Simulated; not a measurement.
# NdSi: the cost of one run

Program: an electronic-structure code. Level of theory: DFT PBE, scalar-relativistic, plane waves, PAW; 4f electrons in the core of a trivalent norm-conserving potential. These are calculated values, not measurements.

## (1) Starting point

It takes space group Fm-3m (No. 225, cubic). The conventional cell has a = 5.624 Å, b = 5.624 Å, c = 5.624 Å, α = 90.00°, β = 90.00°, γ = 90.00°. Nd (site symmetry m-3m) has 6 Si at 2.81 Å in its first shell of neighbours. Si (site symmetry m-3m) has 6 Nd at 2.81 Å in its first shell of neighbours.

Coordinates:

```
Nd Si
1.0
     0.00000    2.81219    2.81219
     2.81219    0.00000    2.81219
     2.81219    2.81219    0.00000
Nd Si
1 1
Direct
  0.50000 0.50000 0.50000
  0.00000 0.00000 0.00000
```

Recipe of the guess: random cell by space group and Wyckoff sites (Fm-3m, No. 225). The dimensions are guesses.

## (2) Probe: one point on a coarse mesh

Contents of input.yaml:

```yaml
crystal:
  lattice:
    - [0.0, 2.81218899, 2.81218899]
    - [2.81218899, 0.0, 2.81218899]
    - [2.81218899, 2.81218899, 0.0]
  atoms:
    - { symbol: Nd, position: [0.5, 0.5, 0.5] }
    - { symbol: Si, position: [0.0, 0.0, 0.0] }
basis:
  ecutwfc: 660
kpoints:
  mp_grid: { grid: [6, 6, 6] }
hamiltonian:
  xc: pbe
  pseudopotentials:
    kind: paw
    paw: { Nd: "pseudopotentials/pbe/nc/lanthanide_3plus/Nd.nc.paw" }
scf:
  occupations: { method: gaussian, width: 0.1 }
  lower_state_search: "off"
output:
  forces: true
  stress: true
  eigenvalues: true
```

Started as:

```console
$ dft run input.yaml --threads 1 --pin off --max-ram 2560MiB --backend cpu --events-out ev --progress --plain --runs-dir out
```

Q: Estimate wall time and peak memory on 1 thread of Intel Xeon at 2.50GHz (Skylake/Cascade Lake), shared host.

About 2.5 s, with a peak of 0.32 GiB.
